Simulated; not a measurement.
**LiTi: one candidate of a structure search**

The task: take a trial cell of LiTi to zero force and stress.

Program: an electronic-structure code. Level of theory: DFT PBE, scalar-relativistic, plane waves, PAW. These are calculated values, not measurements.

## (1) The system as given

Symmetry: Fm-3m, No. 225, cubic system. Conventional cell: a = 4.884 Å, b = 4.884 Å, c = 4.884 Å, α = 90.00°, β = 90.00°, γ = 90.00°. Li (site symmetry m-3m) has 6 Ti at 2.44 Å as nearest neighbours. Around Ti (site symmetry m-3m) lie 6 Li at 2.44 Å.

Structure file:

```
CELL_PARAMETERS angstrom
0.00000 2.44218 2.44218
2.44218 0.00000 2.44218
2.44218 2.44218 0.00000
ATOMIC_POSITIONS crystal
Li 0.50000 0.50000 0.50000
Ti 0.00000 0.00000 0.00000
```

Recipe of the guess: random cell by space group and Wyckoff sites (Fm-3m, No. 225). Lengths come from tabulated atomic sizes and are only a guess.

## (2) A first look at the guess

input.yaml

```yaml
crystal:
  lattice:
    - [0.0, 2.4421816, 2.4421816]
    - [2.4421816, 0.0, 2.4421816]
    - [2.4421816, 2.4421816, 0.0]
  atoms:
    - { symbol: Li, position: [0.5, 0.5, 0.5] }
    - { symbol: Ti, position: [0.0, 0.0, 0.0] }
basis:
  ecutwfc: 420
kpoints:
  mp_grid: { grid: [6, 6, 6] }
hamiltonian:
  xc: pbe
scf:
  occupations: { method: gaussian, width: 0.1 }
  lower_state_search: "off"
output:
  forces: true
  stress: true
  eigenvalues: true
```

Started as:

```console
$ dft run input.yaml --threads 1 --pin off --max-ram 2560MiB --backend cpu --events-out ev --progress --plain --runs-dir out
```

The log of the run, shortened:

```text
Warning: RAYON_NUM_THREADS=1 ignored (pool sized by the plan → 1); use --threads N
[...]
Pseudopotentials: kind: paw
Pseudopotential: Li, paw, valence charge 3, recommended cutoff 420 eV (normal), Li.paw
Pseudopotential: Ti, paw, valence charge 12, recommended cutoff 420 eV (normal), Ti.paw
Functional definition: PBE
[...]
Crystal: 2 atoms, lattice volume = 29.132 Å³
Basis set: ecut = 420 eV, 537 PW (Γ), exchange–correlation on 48×48×48 points (8 copies of the dense FFT grid, shifted against one another)
Bands: 12, of which v1, the nominal top of the filled ones, is band 8 counted from 1 (7 counted from 0)
Symmetry: 48 space group operations
Space group: Fm-3m (ITA 225), of the structure as read, at distance tolerance 3.1e-5 Å
[...]
SCF converged after 6 iterations
Free energy (F): -2702.292890 eV
[...]
E sigma→0 (E₀):  -2702.288131 eV
Entropy (-TS):   -0.009518 eV (-4.759 meV/atom)
Fermi energy:    8.919590 eV
[...]
--- Forces (eV/Å), atoms counted from 1 ---
  atom   1  Li     0.00000000    -0.00000000     0.00000000
  atom   2  Ti    -0.00000000     0.00000000    -0.00000000
[...]
--- Stress (GPa, compression-positive) ---
        9.636825       0.000000       0.000000
       -0.000000       9.636825       0.000000
        0.000000      -0.000000       9.636825
  P = ⅓ Tr σ = 9.6368 GPa (96.368 kbar)
--- Band table (eV; the first three rows and the last of 16) ---
  k-point 0: bands = ["-47.9289", "-36.4105", "-24.1270", "-24.1270", "-24.1270", "4.0086", "9.5809", "9.5809", "9.5809", "10.2914", "10.2914", "18.2704"]
[...]
```

It took 0.51 s on 1 thread of Arm Neoverse V2, shared host; peak memory 0.26 GiB.

Read-out: pressure 9.6 GPa, largest force 0.00 eV/Å, gap on this mesh none (metal). A guess like this is first relaxed loosely on the coarse mesh.

## (3) Rough relaxation on the coarse mesh

Edit input.yaml of step 2 so:

```diff
@@ -21 +21,6 @@
   eigenvalues: true
+relax:
+  adjacent_minimum: "off"
+  f_tol: 0.04
+  max_steps: 70
+  cell: { stress_tol: 0.4 }
```

Started as:

```console
$ dft run input.yaml --threads 1 --pin off --max-ram 2560MiB --backend cpu --events-out ev --progress --plain --runs-dir out
```

The log of the run:

```text
Warning: RAYON_NUM_THREADS=1 ignored (pool sized by the plan → 1); use --threads N
Engine: dft, aarch64-unknown-linux-gnu
[... 4 set-up lines as earlier in the session ...]
  parameter kappa = 0.804
  parameter beta = 0.06672455060314922
  exchange = pbe_x(kappa = kappa, mu = beta*pi^2/3)
  correlation = pbe_c(beta = beta)
Crystal: 2 atoms, lattice volume = 29.132 Å³
Basis set: ecut = 420 eV, 537 PW (Γ), exchange–correlation on 48×48×48 points (8 copies of the dense FFT grid, shifted against one another)
Bands: 12, of which v1, the nominal top of the filled ones, is band 8 counted from 1 (7 counted from 0)
[... 2 set-up lines as earlier in the session ...]
k-points: 16 of 216
Non-local potential: Li, projectors of the file, l = 0: 3, l = 1: 2, l = 2: 1
Non-local potential: Ti, projectors of the file, l = 0: 3, l = 1: 2, l = 2: 3, l = 3: 1
PAW form: soft (Blöchl's): semilocal exchange-correlation on the pseudo side does not see the compensation charge
PAW one-centre angular grid: Li, 110 points (default); XC on 64 Gauss nodes
PAW one-centre angular grid: Ti, 590 points (default); XC on 64 Gauss nodes
Initial density: superposition of atomic densities (neutral atoms: chi_scale 0, normalization atom), corrected by the library's trained network
Initial wavefunctions: pseudopotential atomic-orbital guess
Functional: x = pbe(κ = 0.804, μ = 0.2195149727645171), c = pbe(β = 0.06672455060314922)
SCF iter   1: F=—  HF=-2702.293669 eV  |F-HF|=—  |Δ(HF+E_count)|=         —  Δρ=9.18e-3  dr2=1.39e-2  ethr=1.77e-3  ⟨swp⟩=4.2  Hψ=921  notcnv=0
preconditioner: auto → none  [insulator: Δε(μ)=0.114 eV  Ē_g=3.446 eV  σ=0.100 eV  W_gap=0.57  n_scr=8 (ndim 8)  ℏωp=15.4 eV  f_vac=0.000  D(μ)=1.97/eV (n_scr^D=14)  ε∞_Penn≈20.9]
SCF iter   2: F=—  HF=-2702.292547 eV  |F-HF|=—  |Δ(HF+E_count)|=   1.12e-3  Δρ=4.36e-3  dr2=2.05e-3  ethr=9.28e-5  ⟨swp⟩=1.1  Hψ=323  notcnv=0
SCF iter   3: F=—  HF=-2702.292872 eV  |F-HF|=—  |Δ(HF+E_count)|=   3.25e-4  Δρ=5.51e-4  dr2=2.54e-5  ethr=1.37e-5  ⟨swp⟩=1.5  Hψ=200  notcnv=0
SCF iter   4: F=—  HF=-2702.292890 eV  |F-HF|=—  |Δ(HF+E_count)|=   1.77e-5  Δρ=4.39e-5  dr2=4.87e-7  ethr=1.69e-7  ⟨swp⟩=2.8  Hψ=269  notcnv=0
iter 5 did not close the SCF: its close was put off for the readings that it lacked (scf_convergence_deferred on its scf_iter line)
SCF iter   5: F=-2702.292890 eV  HF=-2702.292890 eV  |F-HF|=9.46e-11  |Δ(HF+E_count)|=   5.21e-9  Δρ=2.47e-6  dr2=9.63e-10  ethr=3.25e-9  ⟨swp⟩=2.2  Hψ=242  notcnv=0
SCF iter   6: F=-2702.292890 eV  HF=-2702.292890 eV  |F-HF|=1.36e-12  |Δ(HF+E_count)|=  5.27e-10  Δρ=3.22e-7  dr2=1.44e-11  ethr=6.42e-12  ⟨swp⟩=1.6  Hψ=608  notcnv=0
SCF 1 converged in 6 iterations: F = -2702.292890 eV  dr2 = 1.44e-11
relax step   1: F+E_penalty+E_count = -2702.29289003 eV  Δ(F+E_penalty+E_count) = +0.000e0 eV  max|allowed force component| = 2.712e-30 eV/Å  Δτ_max = 0.0000 Å  P = +9.637 GPa  Ω = 29.132 Å³  (6 SCF iters, dr2 threshold 1.00e-7 eV, accepted)
Crystal: 2 atoms, lattice volume = 32.796 Å³
Basis set: ecut = 420 eV, 645 PW (Γ), exchange–correlation on 48×48×48 points (8 copies of the dense FFT grid, shifted against one another)
Initial density: handed on by an earlier stage of this run
Initial wavefunctions: those handed on with the density
iter 1 solved again at ethr=1.09e-4 eV; its pass at ethr=3.10e-3 eV (dr2=1.64e-2 eV) is discarded
SCF iter   1: F=—  HF=-2702.417026 eV  |F-HF|=—  |Δ(HF+E_count)|=         —  Δρ=6.01e-3  dr2=1.68e-2  ethr=1.09e-4  ⟨swp⟩=1.0  Hψ=1268  notcnv=0
preconditioner: auto → none  [insulator: Δε(μ)=0.100 eV  Ē_g=3.072 eV  σ=0.100 eV  W_gap=0.52  n_scr=8 (ndim 8)  ℏωp=14.5 eV  f_vac=0.000  D(μ)=2.79/eV (n_scr^D=26)  ε∞_Penn≈23.3]
SCF iter   2: F=—  HF=-2702.413405 eV  |F-HF|=—  |Δ(HF+E_count)|=   3.62e-3  Δρ=1.86e-3  dr2=1.67e-3  ethr=1.09e-4  ⟨swp⟩=1.5  Hψ=205  notcnv=0
SCF iter   3: F=—  HF=-2702.412960 eV  |F-HF|=—  |Δ(HF+E_count)|=   4.45e-4  Δρ=1.99e-4  dr2=8.52e-6  ethr=1.11e-5  ⟨swp⟩=1.7  Hψ=212  notcnv=0
SCF iter   4: F=—  HF=-2702.412973 eV  |F-HF|=—  |Δ(HF+E_count)|=   1.29e-5  Δρ=3.18e-5  dr2=2.85e-7  ethr=5.68e-8  ⟨swp⟩=2.1  Hψ=294  notcnv=0
iter 5 did not close the SCF: its close was put off for the readings that it lacked (scf_convergence_deferred on its scf_iter line)
SCF iter   5: F=-2702.412973 eV  HF=-2702.412973 eV  |F-HF|=1.28e-10  |Δ(HF+E_count)|=   1.66e-8  Δρ=1.44e-6  dr2=3.69e-10  ethr=1.90e-9  ⟨swp⟩=2.3  Hψ=270  notcnv=0
SCF iter   6: F=-2702.412973 eV  HF=-2702.412973 eV  |F-HF|=1.05e-11  |Δ(HF+E_count)|=  1.06e-10  Δρ=3.36e-7  dr2=1.75e-11  ethr=2.46e-12  ⟨swp⟩=1.0  Hψ=564  notcnv=0
SCF 2 converged in 6 iterations: F = -2702.412973 eV  dr2 = 1.75e-11
relax step   2: F+E_penalty+E_count = -2702.41297322 eV  Δ(F+E_penalty+E_count) = -1.201e-1 eV  max|allowed force component| = 1.459e-29 eV/Å  Δτ_max = 0.0000 Å  P = +1.605 GPa  Ω = 32.796 Å³  energy of the carried Pulay correction = -2.322e-4 eV  (6 SCF iters, dr2 threshold 2.00e-7 eV, accepted)
Crystal: 2 atoms, lattice volume = 33.641 Å³
iter 1 solved again at ethr=5.13e-6 eV; its pass at ethr=3.10e-3 eV (dr2=7.70e-4 eV) is discarded
SCF iter   1: F=—  HF=-2702.418005 eV  |F-HF|=—  |Δ(HF+E_count)|=         —  Δρ=1.40e-3  dr2=9.38e-4  ethr=5.13e-6  ⟨swp⟩=1.8  Hψ=1216  notcnv=0
preconditioner: auto → none  [insulator: Δε(μ)=0.116 eV  Ē_g=3.026 eV  σ=0.100 eV  W_gap=0.56  n_scr=8 (ndim 8)  ℏωp=14.3 eV  f_vac=0.000  D(μ)=2.91/eV (n_scr^D=26)  ε∞_Penn≈23.4]
SCF iter   2: F=—  HF=-2702.417806 eV  |F-HF|=—  |Δ(HF+E_count)|=   1.99e-4  Δρ=4.44e-4  dr2=1.00e-4  ethr=5.13e-6  ⟨swp⟩=1.6  Hψ=206  notcnv=0
SCF iter   3: F=—  HF=-2702.417784 eV  |F-HF|=—  |Δ(HF+E_count)|=   2.12e-5  Δρ=4.35e-5  dr2=3.10e-7  ethr=6.68e-7  ⟨swp⟩=1.9  Hψ=223  notcnv=0
iter 4 did not close the SCF: its close was put off for the readings that it lacked (scf_convergence_deferred on its scf_iter line)
SCF iter   4: F=-2702.417785 eV  HF=-2702.417785 eV  |F-HF|=1.45e-9  |Δ(HF+E_count)|=   1.49e-7  Δρ=3.10e-6  dr2=1.53e-9  ethr=2.07e-9  ⟨swp⟩=2.1  Hψ=295  notcnv=0
iter 5 did not close the SCF: its close was put off for the readings that it lacked (scf_convergence_deferred on its scf_iter line)
SCF iter   5: F=-2702.417785 eV  HF=-2702.417785 eV  |F-HF|=3.18e-12  |Δ(HF+E_count)|=   1.70e-9  Δρ=1.29e-7  dr2=3.35e-12  ethr=1.02e-11  ⟨swp⟩=2.0  Hψ=300  notcnv=0
SCF iter   6: F=-2702.417785 eV  HF=-2702.417785 eV  |F-HF|=0.00e0  |Δ(HF+E_count)|=  3.64e-12  Δρ=3.52e-8  dr2=5.25e-13  ethr=1.00e-12  ⟨swp⟩=1.2  Hψ=452  notcnv=0
SCF 3 converged in 6 iterations: F = -2702.417785 eV  dr2 = 5.25e-13
relax step   3: F+E_penalty+E_count = -2702.41778455 eV  Δ(F+E_penalty+E_count) = -4.811e-3 eV  max|allowed force component| = 2.153e-30 eV/Å  Δτ_max = 0.0000 Å  P = +0.262 GPa  Ω = 33.641 Å³  energy of the carried Pulay correction = -2.819e-4 eV  (6 SCF iters, dr2 threshold 2.00e-7 eV, accepted)
Basis set: ecut = 420 eV, 645 PW (Γ), exchange–correlation on 50×50×50 points (8 copies of the dense FFT grid, shifted against one another)
Initial wavefunctions: pseudopotential atomic-orbital guess (no wavefunctions were taken with the density)
iter 1 solved again at ethr=1.11e-8 eV; its pass at ethr=3.10e-3 eV (dr2=1.67e-6 eV) is discarded
SCF iter   1: F=—  HF=-2702.418206 eV  |F-HF|=—  |Δ(HF+E_count)|=         —  Δρ=4.51e-4  dr2=1.63e-6  ethr=1.11e-8  ⟨swp⟩=2.7  Hψ=1442  notcnv=0
preconditioner: auto → none  [insulator: Δε(μ)=0.132 eV  Ē_g=3.036 eV  σ=0.100 eV  W_gap=0.63  n_scr=8 (ndim 8)  ℏωp=14.3 eV  f_vac=0.000  D(μ)=2.87/eV (n_scr^D=26)  ε∞_Penn≈23.2]
SCF iter   2: F=—  HF=-2702.418382 eV  |F-HF|=—  |Δ(HF+E_count)|=   1.76e-4  Δρ=2.25e-4  dr2=4.38e-7  ethr=1.08e-8  ⟨swp⟩=2.0  Hψ=309  notcnv=0
SCF iter   3: F=—  HF=-2702.418440 eV  |F-HF|=—  |Δ(HF+E_count)|=   5.81e-5  Δρ=8.67e-6  dr2=1.54e-8  ethr=2.92e-9  ⟨swp⟩=2.6  Hψ=280  notcnv=0
iter 4 did not close the SCF: its close was put off for the readings that it lacked (scf_convergence_deferred on its scf_iter line)
SCF iter   4: F=-2702.418440 eV  HF=-2702.418440 eV  |F-HF|=2.58e-9  |Δ(HF+E_count)|=   4.35e-8  Δρ=2.22e-6  dr2=1.14e-9  ethr=1.03e-10  ⟨swp⟩=1.8  Hψ=224  notcnv=0
iter 5 did not close the SCF: its close was put off for the readings that it lacked (scf_convergence_deferred on its scf_iter line)
SCF iter   5: F=-2702.418440 eV  HF=-2702.418440 eV  |F-HF|=6.82e-12  |Δ(HF+E_count)|=   3.20e-9  Δρ=1.26e-7  dr2=7.93e-12  ethr=7.57e-12  ⟨swp⟩=1.9  Hψ=226  notcnv=0
SCF iter   6: F=-2702.418440 eV  HF=-2702.418440 eV  |F-HF|=1.36e-12  |Δ(HF+E_count)|=  9.09e-13  Δρ=1.79e-8  dr2=5.89e-14  ethr=1.00e-12  ⟨swp⟩=1.4  Hψ=455  notcnv=0
SCF 4 converged in 6 iterations: F = -2702.418440 eV  dr2 = 5.89e-14
relax step   4: F+E_penalty+E_count = -2702.41843981 eV  Δ(F+E_penalty+E_count) = -6.553e-4 eV  max|allowed force component| = 1.676e-30 eV/Å  Δτ_max = 0.0000 Å  P = +0.323 GPa  Ω = 33.641 Å³  stress off target by 3.23e-1 GPa  SCF on the basis re-selected at this cell (its energy is not comparable with the rows above)  (6 SCF iters)
basis re-selected at this cell: Δ(F+E_penalty+E_count) = -6.553e-4 eV, ΔP = +0.061 GPa vs the last step (what re-selecting the basis moved, of the pressure what is left beyond the Pulay correction that the steps carried, after the strain that the cell walked since its last selection, with what the two solves' SCF thresholds leave and, on support functions, any second-order correction that the steps lacked; it is no measure of the basis error at this ecutwfc). The dense FFT grid was sized anew with the basis: this SCF ran on 25×25×25 points, the steps before it on 24×24×24, so part of this shift can come from that change (see relax.cell in the input reference). This SCF's stress stands 3.23e-1 GPa from its target on what of the cell is left free (relax.cell.stress_tol is 4.00e-1 GPa) and its largest allowed force component is 1.68e-30 eV/Å (relax.f_tol is 4.00e-2 eV/Å): within both
SCF converged after 6 iterations
Free energy (F): -2702.418440 eV
Harris-Foulkes:  -2702.418440 eV  (|F-HF|=1.36e-12)
Internal energy: -2702.404084 eV  (E = F + TS)
E sigma→0 (E₀):  -2702.411262 eV
Entropy (-TS):   -0.014356 eV (-7.178 meV/atom)
Fermi energy:    7.344531 eV
--- Per-component energies (eV) ---
  E_band       = -300.110109
  E_kinetic    = 291.449206
  E_local      = -1147.614853  (includes V_loc(G=0)·N_el)
  E_nonlocal   = -23.323400
  E_hartree    = 447.970562
  E_xc         = -106.325591
  E_vxc        = -133.236705  (∫ρ·V_xc dr)
  E_paw        = -1068.735266  (= ΣΔE_a)
  E_vpaw       = -183.325633  (= ΣTr[D̂ρ^β])
  E_aug_tail   = 0.000144  (compensation charges beyond the density's cutoff)
  E_ewald      = -1095.824885
  E_smearing   = -0.014356  (= −TS)
  E_closure    = 0.000000  (closes the sum)
  Σ components = -2702.418440   (vs F -2702.418440, Δ=0.00e0)
--- Forces (eV/Å), atoms counted from 1 ---
  atom   1  Li     0.00000000    -0.00000000     0.00000000
  atom   2  Ti    -0.00000000     0.00000000     0.00000000
  max |Σ_I F_I| component: 2.96e-30 eV/Å
--- Stress (GPa, compression-positive) ---
        0.323422       0.000000       0.000000
        0.000000       0.323422       0.000000
       -0.000000      -0.000000       0.323422
  P = ⅓ Tr σ = 0.3234 GPa (3.234 kbar)
--- Band table (eV; the first three rows and the last of 16) ---
  k-point 0: bands = ["-49.7703", "-37.9010", "-25.9767", "-25.9767", "-25.9767", "2.6893", "7.9362", "7.9362", "7.9362", "8.4931", "8.4931", "15.9681"]
  k-point 1: bands = ["-49.7685", "-37.9011", "-25.9926", "-25.9792", "-25.9792", "3.1193", "7.6446", "7.9738", "7.9738", "8.4212", "8.4212", "14.6686"]
  k-point 2: bands = ["-49.7648", "-37.9012", "-26.0242", "-25.9842", "-25.9842", "4.1806", "7.2324", "7.6277", "7.6277", "8.8257", "8.8257", "11.9605"]
  k-point 15: bands = ["-49.7608", "-37.8993", "-26.0332", "-26.0134", "-26.0018", "6.6627", "6.7531", "6.7669", "8.1416", "9.3357", "9.9652", "11.0452"]
--- Relaxed structure (3 steps of the walk, 3 accepted, 1 SCFs on fresh bases) ---
  F+E_penalty+E_count = -2702.41843981 eV   max|allowed force component| = 1.676e-30 eV/Å   (the final SCF, on the basis selected at the relaxed cell)
  cell:  # Å, volume = 33.6413 Å³
    - [8.622324861915507e-34, 2.5622083471108232, 2.5622083471108232]
    - [2.5622083471108232, 7.666942605747584e-34, 2.5622083471108232]
    - [2.5622083471108232, 2.5622083471108232, 5.5412170857739545e-34]
  atoms:
    - { symbol: Li, position: [0.5, 0.5, 0.5] }
    - { symbol: Ti, position: [7.228929176912243e-35, -5.257403037756959e-35, -6.571753797193575e-35] }
```

Run time: 2.1 s. Hardware: 1 thread of Arm Neoverse V2, shared host; peak memory 0.28 GiB.

Step by step:

| step | E - E(step 1) (eV/cell) | largest force component (eV/Å) | pressure (GPa) | volume (Å³) |
| --- | --- | --- | --- | --- |
| 1 | 0.0000 | 0.0000 | 9.64 | 29.13 |
| 2 | -0.1201 | 0.0000 | 1.60 | 32.80 |
| 3 | -0.1249 | 0.0000 | 0.26 | 33.64 |
| 4 | -0.1255 | 0.0000 | 0.32 | 33.64 |

Step 1 is the start. Step 4 repeats the geometry before it on a plane-wave basis chosen anew for that cell, so its energy need not be comparable with the rows above.

Lengths and angles in the start's conventional setting:

|  | before | after | change |
| --- | --- | --- | --- |
| a (Å) | 4.884 | 5.124 | +4.9 % |
| b (Å) | 4.884 | 5.124 | +4.9 % |
| c (Å) | 4.884 | 5.124 | +4.9 % |
| volume (Å³/atom) | 14.57 | 16.82 | +15.5 % |
| shortest distance (Å) | 2.442 | 2.562 | +4.9 % |
| space group (0.01 Å) | Fm-3m | Fm-3m | same |

The run keeps the 48 symmetry operations of the start, so it could not have lowered the symmetry.

## (4) Spin check on a coarse mesh

input.yaml

```yaml
crystal:
  lattice:
    - [0.0, 2.5622083471, 2.5622083471]
    - [2.5622083471, 0.0, 2.5622083471]
    - [2.5622083471, 2.5622083471, 0.0]
  atoms:
    - { symbol: Li, position: [0.5, 0.5, 0.5] }
    - { symbol: Ti, position: [0.0, 0.0, 0.0], spin: 1.0 }
basis:
  ecutwfc: 420
kpoints:
  mp_grid: { grid: [6, 6, 6] }
hamiltonian:
  xc: pbe
scf:
  occupations: { method: gaussian, width: 0.1 }
  lower_state_search: "off"
output:
  forces: true
  stress: true
  eigenvalues: true
  populations: true
magnetization:
  spin_polarized: true
```

Started as:

```console
$ dft run input.yaml --threads 1 --pin off --max-ram 2560MiB --backend cpu --events-out ev --progress --plain --runs-dir out
```

The log of the run, shortened:

```text
[...]
SCF converged after 21 iterations
Magnetization: 1.5876 μB (8.2938 up, 6.7062 down)
Absolute magnetization: 1.5876 μB (∫|ρ↑−ρ↓|, with the PAW one-centre terms)
Spin contamination: 0.0013 ħ² per cell (⟨S²⟩ above its minimum at these occupations)
Per-site moments (μB) at R_I (Å): [(0.16028027669103473, 1.05691094317875), (0.9943600585444968, 1.05691094317875)]
Free energy (F): -2702.460153 eV
[...]
        0.000000      -0.000000       1.129838
  P = ⅓ Tr σ = 1.1298 GPa (11.298 kbar)
--- Band table (eV; the first three rows and the last of 32) ---
  k-point 0 ↑: bands = ["-49.9282", "-38.0917", "-26.1552", "-26.1552", "-26.1552", "2.4109", "7.8207", "7.8207", "7.8207", "8.0265", "8.0265", "15.5707"]
[...]
--- Löwdin populations: 2 sites ---
  site symbol       q [e]    m [muB]
     0     Li      2.7857     0.0760
     1     Ti     11.8179     1.4621
  spilling = 0.026428 (of n_electrons = 15.000000)
```

Run time: 1.8 s. Hardware: 1 thread of Arm Neoverse V2, shared host; peak memory 0.27 GiB.

Site by site:

| atom | moment in the atom's sphere (μB) | Löwdin electrons |
| --- | --- | --- |
| Li1 | 0.16 | 2.79 |
| Ti2 | 0.99 | 11.82 |

The Löwdin counts miss 0.40 of the 15 electrons, which the atomic orbitals do not span, so they are no charges.

The same cell is solved with trial moments on Ti. The largest site moment that stays is 0.99 μB and the cell's total 1.59 μB. The workflow keeps spin only above 0.25 μB on a site, so spin is kept from here on.

(Continued in part 2 of 3.)
